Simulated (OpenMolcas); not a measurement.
# C2HF3O2 (trifluoroacetic acid): levels of theory compared

We compute a comparison of 3 runs (MP2/def2-SV(P), MP2/def2-SVP, RI-MP2/def2-TZVP) of C2HF3O2 (trifluoroacetic acid). 

Program for the calculation: OpenMolcas 26.06.

**1. The structure to begin with**

C2HF3O2 has 8 atoms, charge 0, and is taken as a singlet. SMILES: `O=C(O)C(F)(F)F`. Geometry: relaxed at GFN2-xTB. This is one conformer, not always the lowest.

Bond lengths: O1–C2 1.190 Å, C2–O3 1.317 Å, C2–C4 1.560 Å, C4–F5 1.329 Å, C4–F6 1.337 Å, C4–F7 1.337 Å, O3–H8 0.973 Å. Angles: O1–C2–O3 127.0°, O1–C2–C4 123.5°, O3–C2–C4 109.4°, C2–C4–F5 111.4°, C2–C4–F6 111.1°, C2–C4–F7 111.0°, F5–C4–F6 107.9°, F5–C4–F7 107.8°, F6–C4–F7 107.5°, C2–O3–H8 112.1°.

**2. A single-point energy at MP2/def2-SV(P) (run 1)**

The input, input.xyz:

```xyz
8

O      1.722320    -0.318620     0.209600
C      0.532580    -0.356930     0.214640
O     -0.228650    -1.293700     0.740610
C     -0.368010     0.741380    -0.430980
F      0.361470     1.725630    -0.947290
F     -1.196750     1.275490     0.471380
F     -1.117830     0.229130    -1.412310
H      0.294870    -2.002390     1.154340
```

The input, job.inp:

```
&GATEWAY
  BASLIB = $CurrDir
  COORD = input.xyz
  BASIS = def2-SVP
  GROUP = NoSym

&SEWARD

&SCF
  PRORBITALS = 0

&MBPT2
  FROZEN = 7
```

The basis set def2-SV(P) is read from a file made from the Basis Set Exchange's data (not shown).

Run with:

```bash
$ export MOLCAS_MEM=1860
$ pymolcas job.inp > job.log
```

Log:

```text
--- Start Module: gateway ---
[...]
--- Stop Module: gateway /rc=_RC_ALL_IS_WELL_ ---
[...]
      Basis functions          100
[...]
--- Start Module: scf ---
[...]
       Convergence after  12 Iterations
[...]
::    Total SCF energy                               -523.9471835417
[...]
      Total spin, S                                     0.0000000000
[...]
      Total electronic charge=   56.000000
      Total            charge=   -0.000000
[...]
      Dipole Moment (debye):
      Origin of the operator (angstrom)=   -0.0960    0.3349   -0.1939
                   X= -2.5723E-01               Y= -2.2762E+00               Z=  1.3116E+00           Total=  2.6396E+00
      Quadrupole Moment (debye*angstrom):
[...]
--- Stop Module: scf /rc=_RC_ALL_IS_WELL_ ---
[...]
--- Start Module: mbpt2 ---
[...]
WARNING!
Default frozen orbitals as non valence orbitals is overwritten by user input.
Default values:   7
[...]
       Reference weight ( Cref**2 )         =        0.77939
::    Total MBPT2 energy                             -525.1060964169
[...]
      Total MBPT2 calculations                           0.58      0.65
--- Stop Module: mbpt2 /rc=_RC_ALL_IS_WELL_ ---
[...]
```

It took 9.3 s on 1 thread of Arm Neoverse V1, shared host; peak memory 0.56 GiB.

**3. The energy at MP2/def2-SVP (run 2)**

input.xyz is that of step 2.

The input, job.inp:

```
&gateway
 baslib = $CurrDir
 coord = input.xyz
 basis = def2-SVP
 group = NoSym

&seward

&scf
 prorbitals = 0

&mbpt2
 frozen = 7
```

The basis set def2-SVP is read from a file made from the Basis Set Exchange's data (not shown).

Run with:

```bash
$ export MOLCAS_MEM=1860
$ pymolcas job.inp > job.log
```

Log:

```text
--- Start Module: gateway ---
[...]
--- Stop Module: gateway /rc=_RC_ALL_IS_WELL_ ---
[...]
      Basis functions          103
[...]
--- Start Module: scf ---
[...]
       Convergence after  12 Iterations
[...]
::    Total SCF energy                               -523.9582183887
[...]
      Total spin, S                                     0.0000000000
[...]
      Total electronic charge=   56.000000
      Total            charge=   -0.000000
[...]
      Dipole Moment (debye):
      Origin of the operator (angstrom)=   -0.0960    0.3349   -0.1939
                   X= -3.0225E-01               Y= -2.2922E+00               Z=  1.3202E+00           Total=  2.6624E+00
      Quadrupole Moment (debye*angstrom):
[...]
--- Stop Module: scf /rc=_RC_ALL_IS_WELL_ ---
[...]
--- Start Module: mbpt2 ---
[...]
WARNING!
Default frozen orbitals as non valence orbitals is overwritten by user input.
Default values:   7
[...]
       Reference weight ( Cref**2 )         =        0.77868
::    Total MBPT2 energy                             -525.1227271831
[...]
      Total MBPT2 calculations                           0.62      0.72
--- Stop Module: mbpt2 /rc=_RC_ALL_IS_WELL_ ---
[...]
```

Wall time 10 s (1 thread of Arm Neoverse V1, shared host); peak memory 0.58 GiB.

**4. The energy at RI-MP2/def2-TZVP (RICD fitting) (run 3)**

input.xyz is that of step 3.

The input, job.inp:

```
* C2HF3O2 RI-MP2

&GATEWAY
 BasLib = $CurrDir
 Coord = input.xyz
 Basis = def2-TZVP
 Group = NoSym
 RICD

&SEWARD

&SCF
 PrOrbitals = 0

&MBPT2
 Frozen = 7
```

The basis set def2-TZVP is read from a file made from the Basis Set Exchange's data (not shown).

Run with:

```bash
$ export MOLCAS_MEM=1860
$ pymolcas job.inp > job.log
```

Log:

```text
--- Start Module: gateway ---
[...]
--- Stop Module: gateway /rc=_RC_ALL_IS_WELL_ ---
[...]
      Basis functions          223
[...]
--- Start Module: scf ---
[...]
       Convergence after  12 Iterations
[...]
::    Total SCF energy                               -524.6052221254
[...]
      Total spin, S                                     0.0000000000
[...]
      Total electronic charge=   56.000000
      Total            charge=   -0.000000
[...]
      Dipole Moment (debye):
      Origin of the operator (angstrom)=   -0.0960    0.3349   -0.1939
                   X= -4.3556E-01               Y= -2.2399E+00               Z=  1.2876E+00           Total=  2.6201E+00
      Quadrupole Moment (debye*angstrom):
[...]
--- Stop Module: scf /rc=_RC_ALL_IS_WELL_ ---
[...]
--- Start Module: mbpt2 ---
[...]
WARNING!
Default frozen orbitals as non valence orbitals is overwritten by user input.
Default values:   7
[...]
       Reference weight ( Cref**2 )         =        0.75252
::    Total MBPT2 energy                             -526.1123264041
[...]
--- Stop Module: mbpt2 /rc=_RC_ALL_IS_WELL_ ---
[...]
```

Run time: 38 s. Hardware: 1 thread of Arm Neoverse V1, shared host; peak memory 0.32 GiB.

**5. The series**

| run | level | integral approximation | energy (Eh) | dipole moment (D) of the reference | HOMO energy (eV) | LUMO energy (eV) | wall time |
| --- | --- | --- | --- | --- | --- | --- | --- |
| 1 | MP2/def2-SV(P) | none | -525.106096 | 2.64 | -13.80 | 3.47 | 9.3 s |
| 2 | MP2/def2-SVP | none | -525.122727 | 2.66 | -13.78 | 3.48 | 10 s |
| 3 | RI-MP2/def2-TZVP (RICD fitting) | RICD | -526.112326 | 2.62 | -13.72 | 3.20 | 38 s |

**6. Results**

```
                                          quantity          value
                               run 3: total energy  -526.11233 Eh
         run 3: dipole moment (mean-field density)         2.62 D
        run 3: HOMO energy (Hartree–Fock orbitals)      -13.72 eV
        run 3: LUMO energy (Hartree–Fock orbitals)        3.20 eV
      run 3: HOMO–LUMO gap (Hartree–Fock orbitals)       16.91 eV
run 3: correlation energy (7 core orbitals frozen)    -1507.1 mEh
```

All runs together took 57 s, the longest 38 s.
